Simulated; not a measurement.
# Cr2Sn: a trial structure relaxed, part 2 of 2

Aim: relax Cr2Sn from this start, rutile type (P4_2/mnm, No. 136), and see where it ends.

DFT PBE, scalar-relativistic, plane waves, PAW. The steps go on from the part before.

### 4 The relaxation

Contents of input.yaml:

```yaml
crystal:
  lattice:
    - [5.840392285, 0.0, 0.0]
    - [0.0, 5.840392285, 0.0]
    - [0.0, 0.0, 4.5950006481]
  atoms:
    - { symbol: Cr, position: [0.321547722, 0.321547722, 0.0], spin: 3.98 }
    - { symbol: Cr, position: [0.178452278, 0.821547722, 0.5], spin: 3.98 }
    - { symbol: Cr, position: [0.678452278, 0.678452278, 0.0], spin: 3.98 }
    - { symbol: Cr, position: [0.821547722, 0.178452278, 0.5], spin: 3.98 }
    - { symbol: Sn, position: [0.0, 0.0, 0.0], spin: -0.17 }
    - { symbol: Sn, position: [0.5, 0.5, 0.5], spin: -0.17 }
basis:
  ecutwfc: 420
kpoints:
  mp_grid: { grid: [6, 6, 8] }
hamiltonian:
  xc: pbe
scf:
  occupations: { method: gaussian, width: 0.1 }
output:
  forces: true
  stress: true
  eigenvalues: true
  populations: true
magnetization:
  spin_polarized: true
relax:
  adjacent_minimum: "off"
  f_tol: 0.01
  max_steps: 80
  cell: { stress_tol: 0.05 }
```

The run is started by

```sh
$ dft run input.yaml --threads 1 --pin off --max-ram 2560MiB --backend cpu --events-out ev --progress --plain --runs-dir out
```

Log, cut to the lines that bear on the results:

```text
Warning: RAYON_NUM_THREADS=1 ignored (pool sized by the plan → 1); use --threads N
[...]
Pseudopotentials: kind: paw
Pseudopotential: Cr, paw, valence charge 14, recommended cutoff 420 eV (normal), Cr.paw
Pseudopotential: Sn, paw, valence charge 14, recommended cutoff 420 eV (normal), Sn.paw
Functional definition: PBE
[...]
Crystal: 6 atoms, lattice volume = 156.736 Å³
Basis set: ecut = 420 eV, 3067 PW (Γ), exchange–correlation on 80×80×64 points (8 copies of the dense FFT grid, shifted against one another)
Bands: 61, of which v1, the nominal top of the filled ones, is band 42 counted from 1 (41 counted from 0)
Symmetry: 16 space group operations
Space group: P42/mnm (ITA 136), of the structure as read, at distance tolerance 5.4e-5 Å
Magnetic group: BNS 136.495 (UNI 1155), of the structure as read, at distance tolerance 5.4e-5 Å
k-points: 50 of 288
[...]
Starting moments: Σ|m| = 16.26 μB on 6 of 6 sites
[...]
  F+E_penalty+E_count = -25552.49563050 eV   max|allowed force component| = 1.334e-3 eV/Å   (the final SCF, on the basis selected at the relaxed cell)
  cell:  # Å, volume = 156.6366 Å³
    - [5.834719067783673, 0.0, 0.0]
    - [0.0, 5.834719067783673, 0.0]
    - [0.0, 0.0, 4.601012320049258]
  atoms:
    - { symbol: Cr, position: [0.3221063996036275, 0.3221063996036275, 0.0] }
    - { symbol: Cr, position: [0.17789360039637245, 0.8221063996036275, 0.5] }
    - { symbol: Cr, position: [0.6778936003963725, 0.6778936003963725, 0.0] }
    - { symbol: Cr, position: [0.8221063996036275, 0.17789360039637245, 0.5] }
    - { symbol: Sn, position: [4.9503623253530784e-20, 2.4751811626765446e-20, 0.0] }
    - { symbol: Sn, position: [0.5, 0.5, 0.5] }
--- Löwdin populations: 6 sites ---
  site symbol       q [e]    m [muB]
     0     Cr     13.4852     4.2567
     1     Cr     13.4852     4.2567
     2     Cr     13.4852     4.2567
     3     Cr     13.4852     4.2567
     4     Sn     14.8798    -0.5872
     5     Sn     14.8798    -0.5872
  spilling = 0.003565 (of n_electrons = 84.000000)
```

Run time: 4.8 min. Hardware: 1 thread of Arm Neoverse V1, shared host; peak memory 0.92 GiB.

Relaxation path:

| step | E - E(step 1) (eV/cell) | largest force component (eV/Å) | pressure (GPa) | volume (Å³) |
| --- | --- | --- | --- | --- |
| 1 | 0.0000 | 0.0221 | -0.02 | 156.74 |
| 2 | -0.0002 | 0.0201 | 0.02 | 156.58 |
| 3 | -0.0003 | 0.0013 | 0.00 | 156.64 |
| 4 | -0.0003 | 0.0013 | 0.00 | 156.64 |

Step 1 is the start. Step 4 repeats the geometry before it on a plane-wave basis chosen anew for that cell, so its energy need not be comparable with the rows above.

|  | before | after | change |
| --- | --- | --- | --- |
| a (Å) | 5.840 | 5.835 | -0.1 % |
| b (Å) | 5.840 | 5.835 | -0.1 % |
| c (Å) | 4.595 | 4.601 | +0.1 % |
| volume (Å³/atom) | 26.12 | 26.11 | -0.1 % |
| shortest distance (Å) | 2.656 | 2.658 | +0.1 % |
| space group (0.01 Å) | P4_2/mnm | P4_2/mnm | same |

The run keeps the 16 symmetry operations of the start, so it could not have lowered the symmetry.

By site:

| atom | moment in the atom's sphere (μB) | Löwdin electrons |
| --- | --- | --- |
| Cr1 | 3.62 | 13.49 |
| Cr2 | 3.62 | 13.49 |
| Cr3 | 3.62 | 13.49 |
| Cr4 | 3.62 | 13.49 |
| Sn5 | -0.15 | 14.88 |
| Sn6 | -0.15 | 14.88 |

The Löwdin counts miss 0.30 of the 84 electrons, which the atomic orbitals do not span, so they are no charges.

### 5 Variant: hubbard.sites [{species: Cr, l: d, u_eff: 5.0}], hubbard.double_counting amf

Contents of input.yaml:

```yaml
crystal:
  lattice:
    - [5.8347190678, 0.0, 0.0]
    - [0.0, 5.8347190678, 0.0]
    - [0.0, 0.0, 4.60101232]
  atoms:
    - { symbol: Cr, position: [0.3221063996, 0.3221063996, 0.0], spin: 3.98 }
    - { symbol: Cr, position: [0.1778936004, 0.8221063996, 0.5], spin: 3.98 }
    - { symbol: Cr, position: [0.6778936004, 0.6778936004, 0.0], spin: 3.98 }
    - { symbol: Cr, position: [0.8221063996, 0.1778936004, 0.5], spin: 3.98 }
    - { symbol: Sn, position: [0.0, 0.0, 0.0], spin: -0.17 }
    - { symbol: Sn, position: [0.5, 0.5, 0.5], spin: -0.17 }
basis:
  ecutwfc: 420
kpoints:
  mp_grid: { grid: [6, 6, 8] }
hamiltonian:
  xc: pbe
  hubbard: { sites: [{ species: Cr, l: d, u_eff: 5.0 }], double_counting: amf }
scf:
  occupations: { method: gaussian, width: 0.1 }
output:
  forces: true
  eigenvalues: true
  stress: true
magnetization:
  spin_polarized: true
```

The run is started by

```sh
$ dft run input.yaml --threads 1 --pin off --max-ram 2560MiB --backend cpu --events-out ev --progress --plain --runs-dir out
```

Log:

```text
Warning: RAYON_NUM_THREADS=1 ignored (pool sized by the plan → 1); use --threads N
Cr: projections on atomic orbitals take those of the free atom [Ne] 3s2 3p6 3d5 4s1, of charge +0.00 (hamiltonian.pseudopotentials.projection_atoms); the dataset's partial waves leave at most 7.0e-7 of an orbital's norm unspanned inside its sphere
Sn: projections on atomic orbitals take those of the free atom [Kr] 4d10 5s2 5p2, of charge +0.00 (hamiltonian.pseudopotentials.projection_atoms); the dataset's partial waves leave at most 5.0e-6 of an orbital's norm unspanned inside its sphere
[... 9 set-up lines as earlier in the session ...]
Crystal: 6 atoms, lattice volume = 156.637 Å³
Basis set: ecut = 420 eV, 3067 PW (Γ), exchange–correlation on 80×80×64 points (8 copies of the dense FFT grid, shifted against one another)
Bands: 61, of which v1, the nominal top of the filled ones, is band 42 counted from 1 (41 counted from 0)
[... 2 set-up lines as earlier in the session ...]
Magnetic group: BNS 136.495 (UNI 1155), of the structure as read, at distance tolerance 5.4e-5 Å
k-points: 50 of 288
[... 6 set-up lines as earlier in the session ...]
Starting moments: Σ|m| = 16.26 μB on 6 of 6 sites
[... 2 set-up lines as earlier in the session ...]
SCF iter   1: F=—  HF=-25553.308812 eV  |F-HF|=—  |Δ(HF+E_count)|=         —  Δρ=8.95e-2 (↑8.95e-2 ↓3.07e-2)  dr2=1.39e1  dr2_m=4.07e0  M=15.018 μB ∫|m|=15.342 μB  β_m=0.30  ethr=3.10e-3  ⟨swp⟩=7.0  Hψ=24945  notcnv=0  defer=7
preconditioner: auto → Kerker (q_TF=auto, 2.459 Å⁻¹)  [metal: Δε(μ)=0.008 eV  Ē_g=5.656 eV  σ=0.100 eV  W_gap=0.05  n_scr=38 (ndim 8)  ℏωp=16.8 eV  f_vac=0.000  D(μ)=7.48/eV (n_scr^D=72)]
spin=Collinear: Kerker preconditioning applied to the charge; magnetization (m = ρ↑ − ρ↓) channel mixes plain (no charge-response kernel on spin).
SCF iter   2: F=—  HF=-25552.188061 eV  |F-HF|=—  |Δ(HF+E_count)|=    1.12e0  Δρ=2.52e-2 (↑2.50e-2 ↓2.52e-2)  dr2=2.09e0  dr2_m=6.30e-1  M=15.967 μB ∫|m|=16.519 μB  β_m=1.00  ethr=3.10e-3  ⟨swp⟩=2.5  Hψ=11457  notcnv=0  defer=533
SCF iter   3: F=—  HF=-25552.862502 eV  |F-HF|=—  |Δ(HF+E_count)|=   6.74e-1  Δρ=1.05e-2 (↑7.99e-3 ↓1.05e-2)  dr2=6.94e-1  dr2_m=1.91e-2  M=16.000 μB ∫|m|=16.887 μB  β_m=1.00  ethr=2.48e-3  ⟨swp⟩=2.1  Hψ=7683  notcnv=0  defer=538
SCF iter   4: F=—  HF=-25552.681250 eV  |F-HF|=—  |Δ(HF+E_count)|=   1.81e-1  Δρ=6.66e-3 (↑6.66e-3 ↓2.50e-3)  dr2=1.44e-1  dr2_m=1.04e-2  M=16.000 μB ∫|m|=17.067 μB  β_m=1.00  ethr=8.26e-4  ⟨swp⟩=2.2  Hψ=8707  notcnv=0  defer=538
SCF iter   5: F=—  HF=-25552.667877 eV  |F-HF|=—  |Δ(HF+E_count)|=   1.34e-2  Δρ=2.10e-3 (↑2.10e-3 ↓2.01e-3)  dr2=3.58e-2  dr2_m=8.53e-4  M=16.000 μB ∫|m|=17.056 μB  β_m=0.30  ethr=1.72e-4  ⟨swp⟩=1.9  Hψ=8248  notcnv=0  defer=540
SCF iter   6: F=—  HF=-25552.667627 eV  |F-HF|=—  |Δ(HF+E_count)|=   2.50e-4  Δρ=2.47e-3 (↑2.47e-3 ↓8.17e-4)  dr2=7.30e-3  dr2_m=2.97e-3  M=16.000 μB ∫|m|=17.020 μB  β_m=0.30  ethr=4.26e-5  ⟨swp⟩=2.3  Hψ=7440  notcnv=0  defer=540
Mixer restart at iter 6: flushing history
spin-set hold released at iteration 6 (site moments contracting): the magnetisation degrees of freedom join the quasi-Newton model from the next iteration; the mixer history was flushed
SCF iter   7: F=—  HF=-25552.680004 eV  |F-HF|=—  |Δ(HF+E_count)|=   1.24e-2  Δρ=1.95e-3 (↑1.95e-3 ↓8.03e-4)  dr2=4.64e-3  dr2_m=2.20e-3  M=16.000 μB ∫|m|=17.011 μB  β_m=0.65  ethr=8.69e-6  ⟨swp⟩=1.6  Hψ=6309  notcnv=0  defer=540
SCF iter   8: F=—  HF=-25552.706038 eV  |F-HF|=—  |Δ(HF+E_count)|=   2.60e-2  Δρ=1.87e-3 (↑1.87e-3 ↓4.23e-4)  dr2=4.03e-3  dr2_m=1.65e-3  M=15.999 μB ∫|m|=16.958 μB  β_m=0.82  ethr=5.52e-6  ⟨swp⟩=2.0  Hψ=9322  notcnv=0  defer=540
SCF iter   9: F=—  HF=-25552.708668 eV  |F-HF|=—  |Δ(HF+E_count)|=   2.63e-3  Δρ=7.22e-4 (↑7.22e-4 ↓4.68e-4)  dr2=1.47e-3  dr2_m=1.53e-4  M=15.999 μB ∫|m|=16.950 μB  β_m=0.88  ethr=4.80e-6  ⟨swp⟩=2.3  Hψ=9388  notcnv=0  defer=547
SCF iter  10: F=—  HF=-25552.709573 eV  |F-HF|=—  |Δ(HF+E_count)|=   9.05e-4  Δρ=3.42e-4 (↑3.42e-4 ↓1.79e-4)  dr2=3.20e-4  dr2_m=2.77e-5  M=15.998 μB ∫|m|=16.934 μB  β_m=0.94  ethr=1.75e-6  ⟨swp⟩=2.3  Hψ=7716  notcnv=0  defer=553
SCF iter  11: F=—  HF=-25552.709930 eV  |F-HF|=—  |Δ(HF+E_count)|=   3.57e-4  Δρ=1.37e-4 (↑1.37e-4 ↓3.74e-5)  dr2=1.35e-5  dr2_m=6.56e-6  M=15.997 μB ∫|m|=16.924 μB  β_m=0.97  ethr=3.81e-7  ⟨swp⟩=2.1  Hψ=8965  notcnv=0  defer=553
SCF iter  12: F=—  HF=-25552.710069 eV  |F-HF|=—  |Δ(HF+E_count)|=   1.39e-4  Δρ=1.07e-4 (↑1.07e-4 ↓2.38e-5)  dr2=6.77e-6  dr2_m=4.31e-6  M=15.997 μB ∫|m|=16.923 μB  β_m=0.99  ethr=1.61e-8  ⟨swp⟩=2.0  Hψ=9834  notcnv=0  defer=553
SCF iter  13: F=—  HF=-25552.710262 eV  |F-HF|=—  |Δ(HF+E_count)|=   1.92e-4  Δρ=6.40e-5 (↑6.40e-5 ↓2.80e-5)  dr2=1.14e-5  dr2_m=1.07e-6  M=15.997 μB ∫|m|=16.924 μB  β_m=0.99  ethr=8.06e-9  ⟨swp⟩=3.0  Hψ=10481  notcnv=0  defer=553
SCF iter  14: F=—  HF=-25552.710284 eV  |F-HF|=—  |Δ(HF+E_count)|=   2.26e-5  Δρ=1.83e-5 (↑1.83e-5 ↓1.52e-5)  dr2=3.66e-6  dr2_m=1.08e-7  M=15.997 μB ∫|m|=16.923 μB  β_m=1.00  ethr=8.06e-9  ⟨swp⟩=2.0  Hψ=9747  notcnv=0  defer=553
SCF iter  15: F=—  HF=-25552.710288 eV  |F-HF|=—  |Δ(HF+E_count)|=   3.44e-6  Δρ=3.16e-5 (↑3.16e-5 ↓1.06e-5)  dr2=3.21e-6  dr2_m=1.98e-7  M=15.997 μB ∫|m|=16.923 μB  β_m=1.00  ethr=4.36e-9  ⟨swp⟩=2.0  Hψ=8355  notcnv=0  defer=553
SCF iter  16: F=-25552.710288 eV  HF=-25552.710288 eV  |F-HF|=2.04e-8  |Δ(HF+E_count)|=   1.32e-7  Δρ=4.97e-6 (↑4.97e-6 ↓2.38e-6)  dr2=7.64e-8  dr2_m=5.33e-9  M=15.997 μB ∫|m|=16.923 μB  ethr=1.19e-10  ⟨swp⟩=10.5  Hψ=28267  notcnv=0
SCF 1 converged in 16 iterations: F = -25552.710288 eV  dr2 = 7.64e-8
Symmetry: 4 space group operations
k-points: 80 of 288 (time reversal used)
Initial density: read from a saved state, or passed on in memory by an earlier SCF of this step, an earlier step, the calling program or the single point that the run made first
Starting moments: Σ|m| = 16.26 μB on 6 of 6 sites; this step starts from the density that it was given
Initial wavefunctions: those read from a saved state, or passed on in memory by an earlier step or the calling program
iter 1 solved again at ethr=9.11e-11 eV; its pass at ethr=1.19e-6 eV (dr2=7.65e-8 eV) is discarded
SCF iter   1: F=—  HF=-25552.710288 eV  |F-HF|=—  |Δ(HF+E_count)|=         —  Δρ=4.98e-6 (↑4.98e-6 ↓2.38e-6)  dr2=7.65e-8  dr2_m=5.35e-9  M=15.997 μB ∫|m|=16.923 μB  ethr=9.11e-11  ⟨swp⟩=1.0  Hψ=42367  notcnv=0
preconditioner: auto → Kerker (q_TF=auto, 2.459 Å⁻¹)  [metal: Δε(μ)=0.017 eV  Ē_g=12.652 eV  σ=0.100 eV  W_gap=0.10  n_scr=38 (ndim 8)  ℏωp=21.4 eV  f_vac=0.000  D(μ)=1.96/eV (n_scr^D=6)]
spin=Collinear: Kerker preconditioning applied to the charge; magnetization (m = ρ↑ − ρ↓) channel mixes plain (no charge-response kernel on spin).
SCF iter   2: F=—  HF=-25552.710288 eV  |F-HF|=—  |Δ(HF+E_count)|=   1.40e-7  Δρ=1.48e-5 (↑1.48e-5 ↓4.57e-6)  dr2=6.32e-7  dr2_m=3.95e-8  M=15.997 μB ∫|m|=16.923 μB  β_m=0.30  ethr=9.11e-11  ⟨swp⟩=4.2  Hψ=23153  notcnv=0
SCF iter   3: F=-25552.710288 eV  HF=-25552.710288 eV  |F-HF|=3.57e-8  |Δ(HF+E_count)|=   1.14e-7  Δρ=2.34e-6 (↑2.34e-6 ↓1.61e-6)  dr2=4.17e-8  dr2_m=3.63e-10  M=15.997 μB ∫|m|=16.923 μB  ethr=9.11e-11  ⟨swp⟩=1.0  Hψ=27868  notcnv=0
SCF 2 converged in 3 iterations: F = -25552.710288 eV  dr2 = 4.17e-8
Symmetry: 8 space group operations
k-points: 65 of 288
iter 1 solved again at ethr=9.11e-11 eV; its pass at ethr=1.19e-6 eV (dr2=7.65e-8 eV) is discarded
SCF iter   1: F=—  HF=-25552.710288 eV  |F-HF|=—  |Δ(HF+E_count)|=         —  Δρ=4.98e-6 (↑4.98e-6 ↓2.38e-6)  dr2=7.65e-8  dr2_m=5.35e-9  M=15.997 μB ∫|m|=16.923 μB  ethr=9.11e-11  ⟨swp⟩=1.0  Hψ=34413  notcnv=0
spin=Collinear: Kerker preconditioning applied to the charge; magnetization (m = ρ↑ − ρ↓) channel mixes plain (no charge-response kernel on spin).
SCF iter   2: F=—  HF=-25552.710288 eV  |F-HF|=—  |Δ(HF+E_count)|=   1.40e-7  Δρ=1.48e-5 (↑1.48e-5 ↓4.57e-6)  dr2=6.32e-7  dr2_m=3.95e-8  M=15.997 μB ∫|m|=16.923 μB  β_m=0.30  ethr=9.11e-11  ⟨swp⟩=4.2  Hψ=18817  notcnv=0
SCF iter   3: F=-25552.710288 eV  HF=-25552.710288 eV  |F-HF|=3.57e-8  |Δ(HF+E_count)|=   1.14e-7  Δρ=2.34e-6 (↑2.34e-6 ↓1.61e-6)  dr2=4.17e-8  dr2_m=3.63e-10  M=15.997 μB ∫|m|=16.923 μB  ethr=9.11e-11  ⟨swp⟩=1.0  Hψ=22643  notcnv=0
SCF 3 converged in 3 iterations: F = -25552.710288 eV  dr2 = 4.17e-8
iter 1 solved again at ethr=8.70e-11 eV; its pass at ethr=1.19e-6 eV (dr2=7.31e-8 eV) is discarded
SCF iter   1: F=—  HF=-25552.710288 eV  |F-HF|=—  |Δ(HF+E_count)|=         —  Δρ=4.98e-6 (↑4.98e-6 ↓2.38e-6)  dr2=7.65e-8  dr2_m=5.35e-9  M=15.997 μB ∫|m|=16.923 μB  ethr=8.70e-11  ⟨swp⟩=1.1  Hψ=58949  notcnv=0
spin=Collinear: Kerker preconditioning applied to the charge; magnetization (m = ρ↑ − ρ↓) channel mixes plain (no charge-response kernel on spin).
SCF iter   2: F=—  HF=-25552.710288 eV  |F-HF|=—  |Δ(HF+E_count)|=   1.40e-7  Δρ=1.48e-5 (↑1.48e-5 ↓4.57e-6)  dr2=6.32e-7  dr2_m=3.94e-8  M=15.997 μB ∫|m|=16.923 μB  β_m=0.30  ethr=8.70e-11  ⟨swp⟩=4.2  Hψ=14502  notcnv=0
SCF iter   3: F=-25552.710288 eV  HF=-25552.710288 eV  |F-HF|=3.57e-8  |Δ(HF+E_count)|=   1.14e-7  Δρ=2.34e-6 (↑2.34e-6 ↓1.61e-6)  dr2=4.16e-8  dr2_m=3.63e-10  M=15.997 μB ∫|m|=16.923 μB  ethr=8.70e-11  ⟨swp⟩=1.0  Hψ=17420  notcnv=0
SCF 4 converged in 3 iterations: F = -25552.710288 eV  dr2 = 4.16e-8
WARN: the run takes no state from an SCF along what the orbitals of the run's state read of its open shells (or to have them read: on a GPU, or by another smearing), with the run's symmetry operations kept: the memory left no room for the minimisation of its SCF, so that no field was tried
SCF converged after 16 iterations
Magnetization: 15.9970 μB (49.9985 up, 34.0015 down)
Absolute magnetization: 16.9320 μB (∫|ρ↑−ρ↓|, with the PAW one-centre terms)
Spin contamination: 0.3475 ħ² per cell (⟨S²⟩ above its minimum at these occupations)
Per-site moments (μB) at R_I (Å): [(3.5791963672077123, 1.0963728048779193), (3.5791963672077123, 1.0963728048779193), (3.5791963672077123, 1.096372804877919), (3.5791963672077114, 1.0963728048779193), (-0.1294655088704505, 1.096372804877919), (-0.1294655088704509, 1.0963728048779193)]
Free energy (F): -25552.710288 eV
Harris-Foulkes:  -25552.710288 eV  (|F-HF|=2.04e-8)
Internal energy: -25552.700478 eV  (E = F + TS)
E sigma→0 (E₀):  -25552.705383 eV
Entropy (-TS):   -0.009810 eV (-1.635 meV/atom)
Fermi energy:    8.301104 eV
--- Per-component energies (eV) ---
  E_band       = -1367.161689
  E_kinetic    = 1740.303367
  E_local      = -10013.819682  (includes V_loc(G=0)·N_el)
  E_nonlocal   = 282.259509
  E_hartree    = 4611.082750
  E_xc         = -1310.465795
  E_vxc        = -886.948497  (∫ρ·V_xc dr)
  E_hubbard    = -0.363331  (on-site DFT+U / exact-exchange correction)
  E_vhub       = -0.726715  (the Hubbard potential's part of the band-sum identity)
  E_paw        = -13080.747507  (= ΣΔE_a)
  E_vpaw       = -1710.375678  (= ΣTr[D̂ρ^β])
  E_aug_tail   = 0.001377  (compensation charges beyond the density's cutoff)
  E_ewald      = -7780.951166
  E_smearing   = -0.009810  (= −TS)
  E_closure    = 0.000000  (closes the sum)
  Σ components = -25552.710288   (vs F -25552.710288, Δ=0.00e0)
DFT+U double counting: amf (around mean field; hamiltonian.hubbard.double_counting)
--- Forces (eV/Å), atoms counted from 1 ---
  atom   1  Cr    -0.03488150    -0.03488150     0.00000000
  atom   2  Cr     0.03488150    -0.03488150     0.00000000
  atom   3  Cr     0.03488150     0.03488150     0.00000000
  atom   4  Cr    -0.03488150     0.03488150     0.00000000
  atom   5  Sn     0.00000000    -0.00000000     0.00000000
  atom   6  Sn     0.00000000     0.00000000     0.00000000
  max |Σ_I F_I| component: 6.94e-18 eV/Å
--- Stress (GPa, compression-positive) ---
        0.259466       0.000000       0.000000
        0.000000       0.259466       0.000000
        0.000000       0.000000      -0.504908
  P = ⅓ Tr σ = 0.0047 GPa (0.047 kbar)
--- Band table (eV; the first three rows and the last of 100) ---
  k-point 0 ↑: bands = ["-64.2307", "-64.2298", "-64.2249", "-64.2249", "-35.6642", "-35.6578", "-35.6459", "-35.6393", "-35.6370", "-35.6370", "-35.6026", "-35.6026", "-35.5961", "-35.5961", "-35.5959", "-35.5902", "-12.3998", "-12.3864", "-12.3864", "-12.3810", "-12.3396", "-12.3383", "-12.3181", "-12.3162", "-12.3018", "-12.3018", "-0.3185", "1.3919", "4.7470", "4.7470", "5.6299", "6.2352", "6.4216", "6.5208", "6.5208", "6.5315", "6.6567", "6.7670", "6.7946", "6.9385", "6.9385", "7.0159", "7.0224", "7.0224", "7.1374", "7.4753", "8.0075", "8.0075", "8.0625", "8.0625", "8.4017", "8.9809", "10.7072", "10.7072", "10.9300", "11.1706", "12.1302", "13.0166", "13.1177", "13.9094", "13.9094"]
  k-point 1 ↑: bands = ["-64.2306", "-64.2298", "-64.2248", "-64.2248", "-35.6639", "-35.6580", "-35.6457", "-35.6397", "-35.6370", "-35.6370", "-35.6024", "-35.6024", "-35.5963", "-35.5963", "-35.5957", "-35.5904", "-12.3984", "-12.3876", "-12.3876", "-12.3810", "-12.3390", "-12.3378", "-12.3181", "-12.3163", "-12.3020", "-12.3020", "-0.2179", "1.4191", "4.8418", "4.8418", "5.5013", "5.9294", "6.2739", "6.4624", "6.4624", "6.5329", "6.6365", "6.7527", "6.8878", "6.8878", "7.0078", "7.0442", "7.1428", "7.1578", "7.1578", "7.4651", "8.0147", "8.0147", "8.0360", "8.0360", "8.1445", "9.1393", "10.5244", "10.6519", "10.6519", "11.5906", "12.1605", "12.9137", "12.9137", "13.3150", "13.8861"]
  k-point 2 ↑: bands = ["-64.2305", "-64.2299", "-64.2248", "-64.2248", "-35.6631", "-35.6586", "-35.6453", "-35.6407", "-35.6369", "-35.6369", "-35.6020", "-35.6020", "-35.5968", "-35.5968", "-35.5951", "-35.5910", "-12.3946", "-12.3905", "-12.3905", "-12.3814", "-12.3376", "-12.3366", "-12.3181", "-12.3167", "-12.3025", "-12.3025", "0.0722", "1.4514", "5.1029", "5.1029", "5.1818", "5.1895", "6.3007", "6.3007", "6.3455", "6.5157", "6.5948", "6.6659", "6.9505", "6.9505", "7.1128", "7.1483", "7.1613", "7.3251", "7.3251", "7.4294", "7.9356", "7.9356", "7.9695", "8.0810", "8.0810", "9.5806", "9.6130", "10.2328", "10.2328", "12.2579", "12.2579", "12.3680", "12.4756", "13.2946", "14.2962"]
  k-point 49 ↓: bands = ["-60.5084", "-60.5084", "-60.5022", "-60.5022", "-32.1615", "-32.1615", "-32.0952", "-32.0952", "-32.0789", "-32.0789", "-32.0709", "-32.0709", "-31.6390", "-31.6390", "-31.6317", "-31.6317", "-12.4310", "-12.4310", "-12.4215", "-12.4215", "-12.3831", "-12.3831", "-12.3644", "-12.3644", "-12.3445", "-12.3445", "1.1505", "1.1505", "5.3462", "5.3462", "6.2795", "6.2795", "6.8963", "6.8963", "9.2051", "9.2051", "9.3419", "9.3419", "9.6206", "9.6206", "10.0134", "10.0134", "10.3511", "10.3511", "10.6532", "10.6532", "10.7256", "10.7256", "11.3619", "11.3619", "11.4959", "11.4959", "11.6921", "11.6921", "14.4789", "14.4789", "15.1117", "15.1117", "15.4394", "15.4394", "16.7306"]
Occupation matrices written to <dir>
```

It took 5.8 min on 1 thread of Arm Neoverse V1, shared host; peak memory 1.8 GiB.

| run | ending | energy change | pressure (GPa) | gap (eV) | abs. moment (μB) | force (eV/Å) | cycles | time |
| --- | --- | --- | --- | --- | --- | --- | --- | --- |
| step 4 | converged | 0 | 0.0 | 0.00 | 17.13 | 0.00 | - | 4.8 min |
| variant | converged | -35.8 meV/atom (U changed: no physical gain or loss) | 0.0 | 0.00 | 16.93 | 0.05 | 16 | 5.8 min |

Changing the Hubbard U moves the energy by -35.8 meV/atom, and the absolute moment goes from 17.13 to 16.93 μB and the largest force goes from 0.00 to 0.05 eV/Å. The U term adds an energy of its own, so the shift says nothing about which run is better.

### 6 Results

This closing draws on all 2 parts. Changes of volume or cell count from the first structure of part 1.

Formation energies count from the elements, computed with the same settings in runs not shown here.

| quantity | value |
| --- | --- |
| cell | a = 5.835 Å, b = 5.835 Å, c = 4.601 Å, α = 90.00°, β = 90.00°, γ = 90.00° |
| space group | P4_2/mnm (No. 136) |
| volume | 26.11 Å³/atom |
| gap on the mesh | none (metal) |
| formation energy from the elements | +1.156 eV/atom |
| largest moment | 3.62 μB |

The space group stayed P4_2/mnm, and from the first guess the volume went from 17.42 to 26.11 Å³/atom. The formation energy of +1.16 eV/atom is positive, so the elements lie lower than this structure; another structure of the compound can lie lower.
